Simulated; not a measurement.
# AlRh: a trial structure relaxed, part 2 of 3

Where does AlRh go from the start given, TbCu type (P4/mmm, No. 123)?

DFT PBE, scalar-relativistic, plane waves, PAW.

### Step 3. Full relaxation

The input, input.yaml:

```yaml
crystal:
  lattice:
    - [2.9926281305, 0.0, 0.0]
    - [0.0, 2.9926281305, 0.0]
    - [0.0, 0.0, 3.0281206829]
  atoms:
    - { symbol: Al, position: [0.5, 0.5, 0.5] }
    - { symbol: Rh, position: [0.0, 0.0, 0.0] }
basis:
  ecutwfc: 420
kpoints:
  mp_grid: { grid: [18, 18, 18] }
hamiltonian:
  xc: pbe
scf:
  occupations: { method: gaussian, width: 0.1 }
output:
  forces: true
  stress: true
  eigenvalues: true
  write_density: true
  write_potential: true
  elf: true
  volumetric_format: npy
relax:
  adjacent_minimum: "off"
  f_tol: 0.01
  max_steps: 80
  cell: { stress_tol: 0.05 }
```

Launch:

```console
> dft run input.yaml --threads 1 --pin off --max-ram 2560MiB --backend cpu --events-out ev --progress --plain --runs-dir out
```

The program printed:

```text
Warning: RAYON_NUM_THREADS=1 ignored (pool sized by the plan → 1); use --threads N
Engine: dft, x86_64-unknown-linux-gnu
Pseudopotentials: kind: paw
Pseudopotential: Al, paw, valence charge 3, recommended cutoff 420 eV (normal), Al.paw
Pseudopotential: Rh, paw, valence charge 17, recommended cutoff 420 eV (normal), Rh.paw
Functional definition: PBE
  parameter kappa = 0.804
  parameter beta = 0.06672455060314922
  exchange = pbe_x(kappa = kappa, mu = beta*pi^2/3)
  correlation = pbe_c(beta = beta)
Crystal: 2 atoms, lattice volume = 27.119 Å³
Basis set: ecut = 420 eV, 515 PW (Γ), exchange–correlation on 48×48×48 points (8 copies of the dense FFT grid, shifted against one another)
Bands: 14, of which v1, the nominal top of the filled ones, is band 10 counted from 1 (9 counted from 0)
Symmetry: 16 space group operations
Space group: P4/mmm (ITA 123), of the structure as read, at distance tolerance 3.0e-5 Å
k-points: 550 of 5832
Non-local potential: Al, projectors of the file, l = 0: 2, l = 1: 2, l = 2: 1
Non-local potential: Rh, projectors of the file, l = 0: 3, l = 1: 2, l = 2: 2, l = 3: 1
PAW form: soft (Blöchl's): semilocal exchange-correlation on the pseudo side does not see the compensation charge
PAW one-centre angular grid: Al, 110 points (default); XC on 64 Gauss nodes
PAW one-centre angular grid: Rh, 590 points (default); XC on 64 Gauss nodes
Initial density: superposition of atomic densities (neutral atoms: chi_scale 0, normalization atom), corrected by the library's trained network
Initial wavefunctions: pseudopotential atomic-orbital guess
Functional: x = pbe(κ = 0.804, μ = 0.2195149727645171), c = pbe(β = 0.06672455060314922)
SCF iter   1: F=—  HF=-6942.542047 eV  |F-HF|=—  |Δ(HF+E_count)|=         —  Δρ=1.75e-3  dr2=3.35e-4  ethr=1.77e-3  ⟨swp⟩=4.8  Hψ=37097  notcnv=0
preconditioner: auto → none  [metal: Δε(μ)=0.008 eV  Ē_g=9.092 eV  σ=0.100 eV  W_gap=0.05  n_scr=6 (ndim 8)  ℏωp=24.7 eV  f_vac=0.000  D(μ)=0.58/eV (n_scr^D=0)  sad-step TF]
SCF iter   2: F=—  HF=-6942.542731 eV  |F-HF|=—  |Δ(HF+E_count)|=   6.84e-4  Δρ=9.59e-4  dr2=1.09e-4  ethr=1.68e-6  ⟨swp⟩=2.9  Hψ=17790  notcnv=0
SCF iter   3: F=—  HF=-6942.542808 eV  |F-HF|=—  |Δ(HF+E_count)|=   7.69e-5  Δρ=1.01e-4  dr2=2.29e-6  ethr=5.44e-7  ⟨swp⟩=2.1  Hψ=10653  notcnv=0
SCF iter   4: F=—  HF=-6942.542791 eV  |F-HF|=—  |Δ(HF+E_count)|=   1.74e-5  Δρ=1.98e-5  dr2=6.28e-8  ethr=1.15e-8  ⟨swp⟩=2.6  Hψ=11436  notcnv=0
iter 5 did not close the SCF: its close was put off for the readings that it lacked (scf_convergence_deferred on its scf_iter line)
SCF iter   5: F=-6942.542791 eV  HF=-6942.542791 eV  |F-HF|=5.83e-10  |Δ(HF+E_count)|=   2.14e-9  Δρ=4.21e-6  dr2=1.64e-9  ethr=3.14e-10  ⟨swp⟩=2.4  Hψ=11637  notcnv=0
SCF iter   6: F=-6942.542791 eV  HF=-6942.542791 eV  |F-HF|=2.49e-10  |Δ(HF+E_count)|=  2.73e-10  Δρ=1.51e-6  dr2=3.49e-10  ethr=8.20e-12  ⟨swp⟩=4.3  Hψ=38816  notcnv=0
SCF 1 converged in 6 iterations: F = -6942.542791 eV  dr2 = 3.49e-10
relax step   1: F+E_penalty+E_count = -6942.54279057 eV  Δ(F+E_penalty+E_count) = +0.000e0 eV  max|allowed force component| = 3.944e-30 eV/Å  Δτ_max = 0.0000 Å  P = -0.577 GPa  Ω = 27.119 Å³  (6 SCF iters, dr2 threshold 1.00e-7 eV, accepted)
Crystal: 2 atoms, lattice volume = 27.021 Å³
Initial density: handed on by an earlier stage of this run
Initial wavefunctions: those handed on with the density
iter 1 solved again at ethr=2.12e-6 eV; its pass at ethr=3.10e-3 eV (dr2=4.23e-4 eV) is discarded
SCF iter   1: F=—  HF=-6942.544262 eV  |F-HF|=—  |Δ(HF+E_count)|=         —  Δρ=1.73e-3  dr2=2.82e-4  ethr=2.12e-6  ⟨swp⟩=2.2  Hψ=51820  notcnv=0
preconditioner: auto → none  [metal: Δε(μ)=0.037 eV  Ē_g=9.124 eV  σ=0.100 eV  W_gap=0.20  n_scr=6 (ndim 8)  ℏωp=24.7 eV  f_vac=0.000  D(μ)=0.54/eV (n_scr^D=0)]
SCF iter   2: F=—  HF=-6942.544230 eV  |F-HF|=—  |Δ(HF+E_count)|=   3.21e-5  Δρ=7.95e-4  dr2=3.83e-5  ethr=1.41e-6  ⟨swp⟩=1.0  Hψ=7707  notcnv=0
SCF iter   3: F=—  HF=-6942.544214 eV  |F-HF|=—  |Δ(HF+E_count)|=   1.57e-5  Δρ=1.31e-4  dr2=1.43e-6  ethr=1.92e-7  ⟨swp⟩=1.0  Hψ=7727  notcnv=0
iter 4 did not close the SCF: its close was put off for the readings that it lacked (scf_convergence_deferred on its scf_iter line)
SCF iter   4: F=-6942.544214 eV  HF=-6942.544214 eV  |F-HF|=1.33e-8  |Δ(HF+E_count)|=   1.71e-7  Δρ=1.07e-5  dr2=2.20e-8  ethr=7.16e-9  ⟨swp⟩=2.5  Hψ=12051  notcnv=0
iter 5 did not close the SCF: its close was put off for the readings that it lacked (scf_convergence_deferred on its scf_iter line)
SCF iter   5: F=-6942.544214 eV  HF=-6942.544214 eV  |F-HF|=8.28e-11  |Δ(HF+E_count)|=  4.07e-10  Δρ=2.44e-6  dr2=5.84e-10  ethr=1.10e-10  ⟨swp⟩=2.5  Hψ=11520  notcnv=0
SCF iter   6: F=-6942.544214 eV  HF=-6942.544214 eV  |F-HF|=2.73e-12  |Δ(HF+E_count)|=  1.85e-10  Δρ=1.88e-7  dr2=5.43e-12  ethr=2.92e-12  ⟨swp⟩=4.0  Hψ=38059  notcnv=0
SCF 2 converged in 6 iterations: F = -6942.544214 eV  dr2 = 5.43e-12
relax step   2: F+E_penalty+E_count = -6942.54421439 eV  Δ(F+E_penalty+E_count) = -1.424e-3 eV  max|allowed force component| = 4.930e-32 eV/Å  Δτ_max = 0.0000 Å  P = +0.104 GPa  Ω = 27.021 Å³  energy of the carried Pulay correction = +5.084e-5 eV  (6 SCF iters, dr2 threshold 2.00e-7 eV, accepted)
Crystal: 2 atoms, lattice volume = 27.036 Å³
iter 1 solved again at ethr=5.79e-8 eV; its pass at ethr=3.10e-3 eV (dr2=1.16e-5 eV) is discarded
SCF iter   1: F=—  HF=-6942.544293 eV  |F-HF|=—  |Δ(HF+E_count)|=         —  Δρ=3.31e-4  dr2=8.46e-6  ethr=5.79e-8  ⟨swp⟩=3.5  Hψ=49294  notcnv=0
preconditioner: auto → none  [metal: Δε(μ)=0.045 eV  Ē_g=9.123 eV  σ=0.100 eV  W_gap=0.24  n_scr=6 (ndim 8)  ℏωp=24.7 eV  f_vac=0.000  D(μ)=0.54/eV (n_scr^D=0)]
SCF iter   2: F=—  HF=-6942.544276 eV  |F-HF|=—  |Δ(HF+E_count)|=   1.68e-5  Δρ=1.51e-4  dr2=1.24e-6  ethr=4.23e-8  ⟨swp⟩=1.2  Hψ=8327  notcnv=0
iter 3 did not close the SCF: its close was put off for the readings that it lacked (scf_convergence_deferred on its scf_iter line)
SCF iter   3: F=-6942.544276 eV  HF=-6942.544276 eV  |F-HF|=1.16e-9  |Δ(HF+E_count)|=   8.13e-8  Δρ=2.51e-5  dr2=3.97e-8  ethr=6.20e-9  ⟨swp⟩=1.0  Hψ=7701  notcnv=0
iter 4 did not close the SCF: its close was put off for the readings that it lacked (scf_convergence_deferred on its scf_iter line)
SCF iter   4: F=-6942.544276 eV  HF=-6942.544276 eV  |F-HF|=5.67e-10  |Δ(HF+E_count)|=   1.05e-8  Δρ=1.94e-6  dr2=7.92e-10  ethr=1.98e-10  ⟨swp⟩=2.3  Hψ=12532  notcnv=0
iter 5 did not close the SCF: its close was put off for the readings that it lacked (scf_convergence_deferred on its scf_iter line)
SCF iter   5: F=-6942.544276 eV  HF=-6942.544276 eV  |F-HF|=3.64e-12  |Δ(HF+E_count)|=  8.46e-11  Δρ=4.52e-7  dr2=1.82e-11  ethr=3.96e-12  ⟨swp⟩=2.5  Hψ=11164  notcnv=0
SCF iter   6: F=-6942.544276 eV  HF=-6942.544276 eV  |F-HF|=2.73e-12  |Δ(HF+E_count)|=  5.46e-12  Δρ=4.15e-8  dr2=2.78e-13  ethr=1.00e-12  ⟨swp⟩=4.0  Hψ=31793  notcnv=0
SCF 3 converged in 6 iterations: F = -6942.544276 eV  dr2 = 2.78e-13
relax step   3: F+E_penalty+E_count = -6942.54427614 eV  Δ(F+E_penalty+E_count) = -6.175e-5 eV  max|allowed force component| = 1.726e-31 eV/Å  Δτ_max = 0.0000 Å  P = -0.009 GPa  Ω = 27.036 Å³  energy of the carried Pulay correction = +4.301e-5 eV  (6 SCF iters, dr2 threshold 2.00e-7 eV, accepted)
Crystal: 2 atoms, lattice volume = 27.035 Å³
iter 1 solved again at ethr=8.68e-10 eV; its pass at ethr=3.10e-3 eV (dr2=1.74e-7 eV) is discarded
SCF iter   1: F=—  HF=-6942.544294 eV  |F-HF|=—  |Δ(HF+E_count)|=         —  Δρ=4.00e-5  dr2=1.10e-7  ethr=8.68e-10  ⟨swp⟩=3.4  Hψ=48436  notcnv=0
SCF iter   2: F=—  HF=-6942.544278 eV  |F-HF|=—  |Δ(HF+E_count)|=   1.57e-5  Δρ=1.84e-5  dr2=1.61e-8  ethr=5.51e-10  ⟨swp⟩=2.2  Hψ=9935  notcnv=0
iter 3 did not close the SCF: its close was put off for the readings that it lacked (scf_convergence_deferred on its scf_iter line)
SCF iter   3: F=-6942.544278 eV  HF=-6942.544278 eV  |F-HF|=8.73e-11  |Δ(HF+E_count)|=   1.96e-9  Δρ=3.38e-6  dr2=7.87e-10  ethr=8.04e-11  ⟨swp⟩=1.0  Hψ=7700  notcnv=0
iter 4 did not close the SCF: its close was put off for the readings that it lacked (scf_convergence_deferred on its scf_iter line)
SCF iter   4: F=-6942.544278 eV  HF=-6942.544278 eV  |F-HF|=4.55e-12  |Δ(HF+E_count)|=  1.09e-10  Δρ=2.68e-7  dr2=1.21e-11  ethr=3.94e-12  ⟨swp⟩=2.4  Hψ=12909  notcnv=0
iter 5 did not close the SCF: its close was put off for the readings that it lacked (scf_convergence_deferred on its scf_iter line)
SCF iter   5: F=-6942.544278 eV  HF=-6942.544278 eV  |F-HF|=1.82e-12  |Δ(HF+E_count)|=  9.09e-13  Δρ=6.58e-8  dr2=4.74e-13  ethr=1.00e-12  ⟨swp⟩=1.0  Hψ=7701  notcnv=0
iter 6 did not close the SCF: its close was put off for the readings that it lacked (scf_convergence_deferred on its scf_iter line)
SCF iter   6: F=-6942.544278 eV  HF=-6942.544278 eV  |F-HF|=9.09e-13  |Δ(HF+E_count)|=  2.73e-12  Δρ=7.75e-9  dr2=7.77e-15  ethr=1.00e-12  ⟨swp⟩=1.0  Hψ=7700  notcnv=0
SCF iter   7: F=-6942.544278 eV  HF=-6942.544278 eV  |F-HF|=9.09e-13  |Δ(HF+E_count)|=  2.73e-12  Δρ=1.64e-9  dr2=7.25e-16  ethr=1.00e-12  ⟨swp⟩=2.9  Hψ=24124  notcnv=0
SCF 4 converged in 7 iterations: F = -6942.544278 eV  dr2 = 7.25e-16
relax step   4: F+E_penalty+E_count = -6942.54427808 eV  Δ(F+E_penalty+E_count) = -1.939e-6 eV  max|allowed force component| = 7.396e-32 eV/Å  Δτ_max = 0.0000 Å  P = -0.000 GPa  Ω = 27.035 Å³  energy of the carried Pulay correction = +4.357e-5 eV  (7 SCF iters, accepted)
Initial wavefunctions: pseudopotential atomic-orbital guess (no wavefunctions were taken with the density)
iter 1 solved again at ethr=1.06e-8 eV; its pass at ethr=3.10e-3 eV (dr2=2.12e-6 eV) is discarded
SCF iter   1: F=—  HF=-6942.544255 eV  |F-HF|=—  |Δ(HF+E_count)|=         —  Δρ=2.01e-5  dr2=1.62e-8  ethr=1.06e-8  ⟨swp⟩=3.1  Hψ=59495  notcnv=0
SCF iter   2: F=—  HF=-6942.544239 eV  |F-HF|=—  |Δ(HF+E_count)|=   1.56e-5  Δρ=8.54e-6  dr2=2.27e-9  ethr=8.10e-11  ⟨swp⟩=2.2  Hψ=12401  notcnv=0
SCF iter   3: F=—  HF=-6942.544239 eV  |F-HF|=—  |Δ(HF+E_count)|=   7.20e-9  Δρ=2.09e-6  dr2=1.47e-10  ethr=1.14e-11  ⟨swp⟩=2.8  Hψ=13806  notcnv=0
iter 4 did not close the SCF: its close was put off for the readings that it lacked (scf_convergence_deferred on its scf_iter line)
SCF iter   4: F=-6942.544239 eV  HF=-6942.544239 eV  |F-HF|=0.00e0  |Δ(HF+E_count)|=  5.51e-10  Δρ=3.47e-7  dr2=1.57e-11  ethr=1.00e-12  ⟨swp⟩=2.6  Hψ=11820  notcnv=0
iter 5 did not close the SCF: its close was put off for the readings that it lacked (scf_convergence_deferred on its scf_iter line)
SCF iter   5: F=-6942.544239 eV  HF=-6942.544239 eV  |F-HF|=9.09e-13  |Δ(HF+E_count)|=  8.19e-12  Δρ=4.66e-8  dr2=2.70e-13  ethr=1.00e-12  ⟨swp⟩=1.0  Hψ=7700  notcnv=0
iter 6 did not close the SCF: its close was put off for the readings that it lacked (scf_convergence_deferred on its scf_iter line)
SCF iter   6: F=-6942.544239 eV  HF=-6942.544239 eV  |F-HF|=0.00e0  |Δ(HF+E_count)|=  9.09e-13  Δρ=1.62e-8  dr2=8.38e-14  ethr=1.00e-12  ⟨swp⟩=1.0  Hψ=7700  notcnv=0
iter 7 did not close the SCF: its close was put off for the readings that it lacked (scf_convergence_deferred on its scf_iter line)
SCF iter   7: F=-6942.544239 eV  HF=-6942.544239 eV  |F-HF|=9.09e-13  |Δ(HF+E_count)|=  1.82e-12  Δρ=1.86e-9  dr2=5.10e-16  ethr=1.00e-12  ⟨swp⟩=1.0  Hψ=7700  notcnv=0
SCF iter   8: F=-6942.544239 eV  HF=-6942.544239 eV  |F-HF|=9.09e-13  |Δ(HF+E_count)|=  9.09e-13  Δρ=5.38e-10  dr2=7.52e-17  ethr=1.00e-12  ⟨swp⟩=2.0  Hψ=20392  notcnv=0
SCF 5 converged in 8 iterations: F = -6942.544239 eV  dr2 = 7.52e-17
relax step   5: F+E_penalty+E_count = -6942.54423909 eV  Δ(F+E_penalty+E_count) = +3.899e-5 eV  max|allowed force component| = 1.972e-31 eV/Å  Δτ_max = 0.0000 Å  P = -0.001 GPa  Ω = 27.035 Å³  stress off target by 3.91e-3 GPa  SCF on the basis re-selected at this cell (its energy is not comparable with the rows above)  (8 SCF iters)
basis re-selected at this cell: Δ(F+E_penalty+E_count) = +3.899e-5 eV, ΔP = -0.000 GPa vs the last step (what re-selecting the basis moved, of the pressure what is left beyond the Pulay correction that the steps carried, after the strain that the cell walked since its last selection, with what the two solves' SCF thresholds leave and, on support functions, any second-order correction that the steps lacked; it is no measure of the basis error at this ecutwfc). This SCF's stress stands 3.91e-3 GPa from its target on what of the cell is left free (relax.cell.stress_tol is 5.00e-2 GPa) and its largest allowed force component is 1.97e-31 eV/Å (relax.f_tol is 1.00e-2 eV/Å): within both
SCF converged after 8 iterations
Free energy (F): -6942.544239 eV
Harris-Foulkes:  -6942.544239 eV  (|F-HF|=9.09e-13)
Internal energy: -6942.541531 eV  (E = F + TS)
E sigma→0 (E₀):  -6942.542885 eV
Entropy (-TS):   -0.002709 eV (-1.354 meV/atom)
Fermi energy:    16.656827 eV
--- Per-component energies (eV) ---
  E_band       = -152.904060
  E_kinetic    = 601.992308
  E_local      = -2198.575917  (includes V_loc(G=0)·N_el)
  E_nonlocal   = 364.779010
  E_hartree    = 832.796164
  E_xc         = -263.841657
  E_vxc        = -310.470437  (∫ρ·V_xc dr)
  E_paw        = -4055.152585  (= ΣΔE_a)
  E_vpaw       = -276.222249  (= ΣTr[D̂ρ^β])
  E_aug_tail   = 0.000899  (compensation charges beyond the density's cutoff)
  E_ewald      = -2224.539751
  E_smearing   = -0.002709  (= −TS)
  E_closure    = -0.000000  (closes the sum)
  Σ components = -6942.544239   (vs F -6942.544239, Δ=0.00e0)
--- Forces (eV/Å), atoms counted from 1 ---
  atom   1  Al     0.00000000     0.00000000     0.00000000
  atom   2  Rh    -0.00000000    -0.00000000     0.00000000
  max |Σ_I F_I| component: 1.97e-31 eV/Å
--- Stress (GPa, compression-positive) ---
        0.000734       0.000000       0.000000
        0.000000       0.000734       0.000000
        0.000000       0.000000      -0.003915
  P = ⅓ Tr σ = -0.0008 GPa (-0.008 kbar)
--- Band table (eV; the first three rows and the last of 550) ---
  k-point 0: bands = ["-62.1685", "-30.0385", "-30.0385", "-30.0385", "5.9539", "11.8175", "11.8176", "14.9501", "14.9501", "14.9503", "21.5920", "21.5928", "21.5928", "26.0386"]
  k-point 1: bands = ["-62.1682", "-30.0426", "-30.0381", "-30.0381", "6.0114", "11.8356", "11.8372", "14.8923", "14.8923", "14.9562", "21.2396", "21.6981", "21.6981", "25.9423"]
  k-point 2: bands = ["-62.1674", "-30.0545", "-30.0372", "-30.0372", "6.1825", "11.8876", "11.8881", "14.7332", "14.7332", "14.9732", "20.4251", "21.9991", "21.9991", "25.6714"]
  k-point 549: bands = ["-62.1413", "-30.1440", "-30.1440", "-30.1440", "10.8884", "10.8884", "10.8884", "16.1590", "16.1592", "18.2561", "19.4676", "19.4677", "19.4677", "23.1578"]
--- Relaxed structure (4 steps of the walk, 4 accepted, 1 SCFs on fresh bases) ---
  F+E_penalty+E_count = -6942.54423909 eV   max|allowed force component| = 1.972e-31 eV/Å   (the final SCF, on the basis selected at the relaxed cell)
  cell:  # Å, volume = 27.0348 Å³
    - [3.0012611918166545, 9.292132564334034e-35, 0.0]
    - [-2.997462117527108e-36, 3.0012611918166545, 0.0]
    - [0.0, 0.0, 3.0013394744875317]
  atoms:
    - { symbol: Al, position: [0.5, 0.5, 0.5] }
    - { symbol: Rh, position: [-7.239635342325599e-35, -8.04447570999014e-36, 0.0] }
```

Wall time 42 s (1 thread of Intel Xeon Platinum 8488C (Sapphire Rapids), shared host); peak memory 0.56 GiB.

The steps of the relaxation:

```
step  E - E(step 1) (eV/cell)  largest force component (eV/Å)  pressure (GPa)  volume (Å³)
   1                   0.0000                          0.0000           -0.58        27.12
   2                  -0.0014                          0.0000            0.10        27.02
   3                  -0.0015                          0.0000           -0.01        27.04
   4                  -0.0015                          0.0000            0.00        27.03
   5                  -0.0014                          0.0000            0.00        27.03
```

Step 1 is the start. Step 5 repeats the geometry before it on a plane-wave basis chosen anew for that cell, so its energy need not be comparable with the rows above.

|  | before | after | change |
| --- | --- | --- | --- |
| a (Å) | 2.993 | 3.001 | +0.3 % |
| b (Å) | 2.993 | 3.001 | +0.3 % |
| c (Å) | 3.028 | 3.001 | -0.9 % |
| volume (Å³/atom) | 13.56 | 13.52 | -0.3 % |
| shortest distance (Å) | 2.602 | 2.599 | -0.1 % |
| space group (0.01 Å) | P4/mmm | Pm-3m | changed |

Density in a lattice plane of the grid's cell (edges 3.00 and 3.00 Å, at 0.500 of the third edge), which holds Al.

Ten even steps from ' ' (0.06 e/Å³) to '@' (0.27 e/Å³):
```
@@@@@@@@%%%%######**************######%%%%@@@@@@
@@@@@@@@%%%%%%########******########%%%%%%@@@@@@
@@%%%%%%%%%%%%%%########**########%%%%%%%%%%%%%%
%%%%%%%%%%%%%%%%######******######%%%%%%%%%%%%%%
####%%%%%%%%%%%%##****++++++****##%%%%%%%%%%%%##
########%%%%%%##**++==------==++**##%%%%%%######
**############**==--::......::--==**############
******######**==--..          ..--==**######****
******####**++--::              ::--++**####****
************++--..              ..--++**********
******####**++--::              ::--++**####****
******######**==--..          ..--==**######****
**############**==--::......::--==**############
########%%%%%%##**++==------==++**##%%%%%%######
####%%%%%%%%%%%%##****++++++****##%%%%%%%%%%%%##
%%%%%%%%%%%%%%%%######******######%%%%%%%%%%%%%%
@@%%%%%%%%%%%%%%########**########%%%%%%%%%%%%%%
@@@@@@@@%%%%%%########******########%%%%%%@@@@@@
@@@@@@@@%%%%######**************######%%%%@@@@@@
@@@@@@@@%%%%######**************######%%%%@@@@@@
```
Columns run along the first of these edges and rows up along the second, over one cell in 24 and 20 even steps from the bottom left corner. Atoms in the plane (fractional): Al at (0.50, 0.50).

ELF in the same plane.

Ten even steps from ' ' (0.01) to '@' (0.49):
```
********######%%%%%%%%%%%%%%%%%%%%%%######******
******######%%%%%%%%%%%%%%%%%%%%%%%%%%######****
****####%%%%%%@@@@@@%%%%%%%%%%@@@@@@%%%%%%####**
######%%%%@@@@@@@@%%##########%%@@@@@@@@%%%%####
####%%%%@@@@@@@@%%##++======++##%%@@@@@@@@%%%%##
##%%%%%%@@@@@@##**--::......::--**##@@@@@@%%%%%%
%%%%%%@@@@%%%%++--..          ..--++%%%%@@@@%%%%
%%%%%%%%%%##**--..              ..--**##%%%%%%%%
%%%%%%%%%%##==::      ..::..      ::==##%%%%%%%%
%%%%%%%%%%**==..    ..::--::..    ..==**%%%%%%%%
%%%%%%%%%%##==::      ..::..      ::==##%%%%%%%%
%%%%%%%%%%##**--..              ..--**##%%%%%%%%
%%%%%%@@@@%%%%++--..          ..--++%%%%@@@@%%%%
##%%%%%%@@@@@@##**--::......::--**##@@@@@@%%%%%%
####%%%%@@@@@@@@%%##++======++##%%@@@@@@@@%%%%##
######%%%%@@@@@@@@%%##########%%@@@@@@@@%%%%####
****####%%%%%%@@@@@@%%%%%%%%%%@@@@@@%%%%%%####**
******######%%%%%%%%%%%%%%%%%%%%%%%%%%######****
********######%%%%%%%%%%%%%%%%%%%%%%######******
**********########%%%%%%%%%%%%%%########********
```
Columns run along the first of these edges and rows up along the second, over one cell in 24 and 20 even steps from the bottom left corner. Atoms in the plane (fractional): Al at (0.50, 0.50).

Both are smooth fields of the valence electrons: close to the nuclei they are not physical.

Maxima of ELF outside the ion cores: 0.50 on the Al–Rh line, 1.0 Å from Al; 0.49 beside Al, off the lines to its neighbours, 1.1 Å from Al.

(Continued in part 3 of 3.)
